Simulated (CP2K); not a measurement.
# CH5AsSi (SMILES C1[SiH2][AsH]1) at PBE0/TZV2P-MOLOPT-PBE0-GTH (core potential)

Aim: the energy change on altering one bond length of CH5AsSi at PBE0/TZV2P-MOLOPT-PBE0-GTH (core potential), from 2 runs. 

Program for the calculation: CP2K 2026.2.

## Step 1: The structure to begin with

CH5AsSi: 8 atoms, total charge 0, spin state singlet. As SMILES, `C1[SiH2][AsH]1`. The coordinates come from a PBE0-D4/def2-TZVP relaxation.

Bond lengths: C1–Si2 1.843 Å, C1–As3 2.046 Å, Si2–As3 2.317 Å, C1–H4 1.084 Å, C1–H5 1.086 Å, Si2–H6 1.480 Å, Si2–H7 1.479 Å, As3–H8 1.526 Å. Some angles: C1–Si2–As3 57.6°, Si2–C1–As3 72.9°, C1–As3–Si2 49.5°, C1–Si2–H6 117.5°, C1–Si2–H7 118.2°, As3–Si2–H6 118.8°, As3–Si2–H7 119.8°, Si2–C1–H4 121.0°, Si2–C1–H5 118.1°, As3–C1–H4 114.8°.

## Step 2: The energy at PBE0/TZV2P-MOLOPT-PBE0-GTH (core potential)

molecule.xyz reads:

```xyz
8

C     -0.770300     0.017900    -0.576000
Si     0.707800     0.663100     0.315700
As    -0.538100    -1.122700     1.107200
H     -0.667200    -0.524000    -1.509300
H     -1.690700     0.591800    -0.522300
H      0.581300     1.973900     0.990500
H      2.040800     0.422300    -0.277100
H      0.428400    -2.079400     0.415600
```

calc.inp reads:

```
&GLOBAL
 PROJECT_NAME calc
 RUN_TYPE ENERGY
 PRINT_LEVEL MEDIUM
&END GLOBAL

&FORCE_EVAL
 METHOD Quickstep
 &DFT
  BASIS_SET_FILE_NAME BASIS_MOLOPT_UZH
  BASIS_SET_FILE_NAME BASIS_ADMM_UZH
  POTENTIAL_FILE_NAME POTENTIAL_UZH
  &QS
   METHOD GPW
   EPS_DEFAULT 1.0E-10
  &END QS
  &MGRID
   CUTOFF 400
   REL_CUTOFF 50
   NGRIDS 4
  &END MGRID
  ! cluster boundary conditions
  &POISSON
   PERIODIC NONE
   POISSON_SOLVER MULTIPOLE
  &END POISSON
  ! self-consistent field
  &SCF
   SCF_GUESS ATOMIC
   EPS_SCF 1.0E-06
   MAX_SCF 150
   ADDED_MOS 5
   &DIAGONALIZATION
    ALGORITHM STANDARD
   &END DIAGONALIZATION
   &MIXING
    METHOD DIRECT_P_MIXING
    ALPHA 0.4
   &END MIXING
  &END SCF
  ! functional
  &XC
   &XC_FUNCTIONAL
    &PBE
     SCALE_X 0.75
     SCALE_C 1.0
    &END PBE
   &END XC_FUNCTIONAL
   &HF
    FRACTION 0.25
    &SCREENING
     EPS_SCHWARZ 1.0E-09
    &END SCREENING
    &MEMORY
     MAX_MEMORY 1050
    &END MEMORY
   &END HF
  &END XC
  &AUXILIARY_DENSITY_MATRIX_METHOD
   ADMM_TYPE ADMMS
   EXCH_CORRECTION_FUNC PBEX
  &END AUXILIARY_DENSITY_MATRIX_METHOD
  ! extra output
  &PRINT
   &MOMENTS
    PERIODIC F
    REFERENCE COM
    MAX_MOMENT 1
   &END MOMENTS
   &MO ON
    ENERGIES T
    OCCUPATION_NUMBERS T
    NDIGITS 6
    &EACH
     QS_SCF 0
    &END EACH
    ADD_LAST NUMERIC
   &END MO
   &HIRSHFELD OFF
   &END HIRSHFELD
  &END PRINT
 &END DFT
 ! atoms, cell and kinds
 &SUBSYS
  ! vacuum box
  &CELL
   ABC 10.7 11.1 9.6
   PERIODIC NONE
  &END CELL
  &TOPOLOGY
   COORD_FILE_NAME molecule.xyz
   COORD_FILE_FORMAT XYZ
   &CENTER_COORDINATES
   &END CENTER_COORDINATES
  &END TOPOLOGY
  &KIND C
   BASIS_SET ORB TZV2P-MOLOPT-PBE0-GTH-q4
   BASIS_SET AUX_FIT admm-tzp-q4
   POTENTIAL GTH-PBE0-q4
  &END KIND
  &KIND Si
   BASIS_SET ORB TZV2P-MOLOPT-PBE0-GTH-q4
   BASIS_SET AUX_FIT admm-tzp-q4
   POTENTIAL GTH-PBE0-q4
  &END KIND
  &KIND As
   BASIS_SET ORB TZV2P-MOLOPT-PBE0-GTH-q5
   BASIS_SET AUX_FIT admm-tzp-q5
   POTENTIAL GTH-PBE0-q5
  &END KIND
  &KIND H
   BASIS_SET ORB TZV2P-MOLOPT-PBE0-GTH-q1
   BASIS_SET AUX_FIT admm-tzp-q1
   POTENTIAL GTH-PBE0-q1
  &END KIND
 &END SUBSYS
&END FORCE_EVAL
```

Run with:

```
$ OMP_NUM_THREADS=1 cp2k.psmp -i calc.inp > calc.out 2>&1
```

Standard output:

```text
CP2K| version string:                                       CP2K version 2026.2
[...]
 GLOBAL| Method name                                                        CP2K
[...]
 GLOBAL| Run type                                                         ENERGY
[...]
 DFT| Spin restricted Kohn-Sham (RKS) calculation                            RKS
 DFT| Multiplicity                                                             1
[...]
 DFT| Charge                                                                   0
[...]
 FUNCTIONAL| PBE:
 QS| Method:                                                                 GPW
[...]
 QS| Density cutoff [a.u.]:                                                200.0
[...]
 QS| Relative density cutoff [a.u.]:                                        25.0
[...]
                             - Atoms:                                          8
[...]
                             - Spherical basis functions:                    157
[...]
 Number of electrons:                                                         18
[...]
     1 P_Mix/Diag. 0.40E+00    3.9     2.59945499       -16.4236152337 -1.64E+01
[...]
    15 DIIS/Diag.  0.11E-05    2.6     0.00000074       -18.8576201008 -8.37E-12
  *** SCF run converged in    15 steps ***
[...]
  Overlap energy of the core charge distribution:               0.00000110200596
  Self energy of the core charge distribution:                -44.22804435923356
  Core Hamiltonian energy:                                     11.80908585769689
  Hartree energy:                                              19.81854229188680
  Exchange-correlation energy:                                 -4.83555441564544
  Hartree-Fock Exchange energy:                                -1.42165057750211
  Total energy:                                               -18.85762010079146
[...]
                     Mulliken Population Analysis
 #  Atom  Element  Kind  Atomic population                           Net charge
       1     C        1          4.281825                             -0.281825
       2     Si       2          3.651932                              0.348068
       3     As       3          5.136434                             -0.136434
       4     H        4          0.918426                              0.081574
       5     H        4          0.921177                              0.078823
       6     H        4          1.053922                             -0.053922
       7     H        4          1.051703                             -0.051703
       8     H        4          0.984580                              0.015420
 # Total charge                             18.000000                  0.000000
[...]
  Dipole moment [Debye]
    X=  0.2227912E+00 Y=  0.4777913E+00 Z= -0.7895084E+00  Total=      0.9493387
 ENERGY| Total FORCE_EVAL ( QS ) energy [hartree]            -18.857620100791461
[...]
```

Run time: 44 s. Hardware: 1 thread of Arm Neoverse V2, shared host; peak memory 1.1 GiB.

## Step 3: The distorted shape

mol.inp reads:

```
&FORCE_EVAL
   METHOD QS
   &DFT
      BASIS_SET_FILE_NAME BASIS_MOLOPT_UZH
      BASIS_SET_FILE_NAME BASIS_ADMM_UZH
      POTENTIAL_FILE_NAME POTENTIAL_UZH
      &QS
         METHOD GPW
         EPS_DEFAULT 1.0E-10
      &END QS
      ! real-space grids
      &MGRID
         CUTOFF 400
         REL_CUTOFF 50
         NGRIDS 4
      &END MGRID
      ! no periodic images
      &POISSON
         PERIODIC NONE
         POISSON_SOLVER MULTIPOLE
      &END POISSON
      ! SCF settings
      &SCF
         SCF_GUESS ATOMIC
         EPS_SCF 1.0E-06
         MAX_SCF 80
         ADDED_MOS 5
         &DIAGONALIZATION
            ALGORITHM STANDARD
         &END DIAGONALIZATION
         &MIXING
            METHOD DIRECT_P_MIXING
            ALPHA 0.4
         &END MIXING
      &END SCF
      &XC
         &XC_FUNCTIONAL
            &PBE
               SCALE_X 0.75
               SCALE_C 1.0
            &END PBE
         &END XC_FUNCTIONAL
         ! exact exchange
         &HF
            FRACTION 0.25
            &SCREENING
               EPS_SCHWARZ 1.0E-09
            &END SCREENING
            &MEMORY
               MAX_MEMORY 1050
            &END MEMORY
         &END HF
      &END XC
      &AUXILIARY_DENSITY_MATRIX_METHOD
         ADMM_TYPE ADMMS
         EXCH_CORRECTION_FUNC PBEX
      &END AUXILIARY_DENSITY_MATRIX_METHOD
      ! extra output
      &PRINT
         &MOMENTS
            PERIODIC F
            REFERENCE COM
            MAX_MOMENT 1
         &END MOMENTS
         &MO ON
            ENERGIES T
            OCCUPATION_NUMBERS T
            NDIGITS 6
            &EACH
               QS_SCF 0
            &END EACH
            ADD_LAST NUMERIC
         &END MO
         &HIRSHFELD OFF
         &END HIRSHFELD
      &END PRINT
   &END DFT
   ! structure
   &SUBSYS
      &CELL
         ABC 11.8 11.1 9.6
         PERIODIC NONE
      &END CELL
      &COORD
         SCALED T
         C    0.37469903   0.50636486   0.46094271
         Si   0.49996174   0.56449099   0.55382812
         As   0.39437699   0.40360811   0.63627604
         H    0.38343631   0.45754505   0.36372396
         H    0.29669903   0.55806757   0.46653646
         H    0.48924140   0.68258108   0.62411979
         H    0.70330097   0.52544225   0.44267802
         H    0.47628377   0.31741892   0.56423437
      &END COORD
      &KIND C
         BASIS_SET ORB TZV2P-MOLOPT-PBE0-GTH-q4
         BASIS_SET AUX_FIT admm-tzp-q4
         POTENTIAL GTH-PBE0-q4
      &END KIND
      &KIND Si
         BASIS_SET ORB TZV2P-MOLOPT-PBE0-GTH-q4
         BASIS_SET AUX_FIT admm-tzp-q4
         POTENTIAL GTH-PBE0-q4
      &END KIND
      &KIND As
         BASIS_SET ORB TZV2P-MOLOPT-PBE0-GTH-q5
         BASIS_SET AUX_FIT admm-tzp-q5
         POTENTIAL GTH-PBE0-q5
      &END KIND
      &KIND H
         BASIS_SET ORB TZV2P-MOLOPT-PBE0-GTH-q1
         BASIS_SET AUX_FIT admm-tzp-q1
         POTENTIAL GTH-PBE0-q1
      &END KIND
   &END SUBSYS
&END FORCE_EVAL
&GLOBAL
   PROJECT mol
   RUN_TYPE ENERGY
   PRINT_LEVEL MEDIUM
&END GLOBAL
```

Run with:

```
$ OMP_NUM_THREADS=1 cp2k.psmp -i mol.inp > mol.out 2>&1
```

Standard output (excerpt; [...] marks lines left out):

```text
CP2K| version string:                                       CP2K version 2026.2
[...]
 GLOBAL| Method name                                                        CP2K
[...]
 GLOBAL| Run type                                                         ENERGY
[...]
 DFT| Spin restricted Kohn-Sham (RKS) calculation                            RKS
 DFT| Multiplicity                                                             1
[...]
 DFT| Charge                                                                   0
[...]
 FUNCTIONAL| PBE:
 QS| Method:                                                                 GPW
[...]
 QS| Density cutoff [a.u.]:                                                200.0
[...]
 QS| Relative density cutoff [a.u.]:                                        25.0
[...]
                             - Atoms:                                          8
[...]
                             - Spherical basis functions:                    157
[...]
 Number of electrons:                                                         18
[...]
     1 P_Mix/Diag. 0.40E+00    3.9     2.12375157       -16.5280626997 -1.65E+01
[...]
    17 DIIS/Diag.  0.17E-06    2.7     0.00000037       -18.7351284942 -2.72E-12
  *** SCF run converged in    17 steps ***
[...]
  Overlap energy of the core charge distribution:               0.00000108622677
  Self energy of the core charge distribution:                -44.22804435923356
  Core Hamiltonian energy:                                     11.55202568698176
  Hartree energy:                                              20.04493427517419
  Exchange-correlation energy:                                 -4.72676512222843
  Hartree-Fock Exchange energy:                                -1.37728006110318
  Total energy:                                               -18.73512849418245
[...]
                     Mulliken Population Analysis
 #  Atom  Element  Kind  Atomic population                           Net charge
       1     C        1          4.262831                             -0.262831
       2     Si       2          3.753462                              0.246538
       3     As       3          5.104092                             -0.104092
[...]
  Dipole moment [Debye]
    X= -0.1573031E+01 Y=  0.3077889E+00 Z= -0.1281875E+00  Total=      1.6079781
 ENERGY| Total FORCE_EVAL ( QS ) energy [hartree]            -18.735128494182447
[...]
```

Wall time 50 s (1 thread of Arm Neoverse V2, shared host); peak memory 1.1 GiB.

## Step 4: Results

At PBE0/TZV2P-MOLOPT-PBE0-GTH (core potential):

```
                                                          quantity         value
                                         first shape: total energy  -18.85762 Eh
                                        first shape: dipole moment        0.95 D
                                          first shape: HOMO energy      -6.85 eV
                                          first shape: LUMO energy      -0.25 eV
                                        first shape: HOMO–LUMO gap       6.59 eV
                                     distorted shape: total energy  -18.73513 Eh
                                    distorted shape: dipole moment        1.61 D
                                      distorted shape: HOMO energy      -6.95 eV
                                      distorted shape: LUMO energy      -2.89 eV
                                    distorted shape: HOMO–LUMO gap       4.06 eV
energy change with the Si2–H7 bond stretched from 1.479 to 2.661 Å      3.333 eV
```

What this shows: With the Si2–H7 bond stretched from 1.479 to 2.661 Å the energy rises by 3.33 eV (77 kcal/mol). A restricted reference can't describe the breaking bond well at this length.
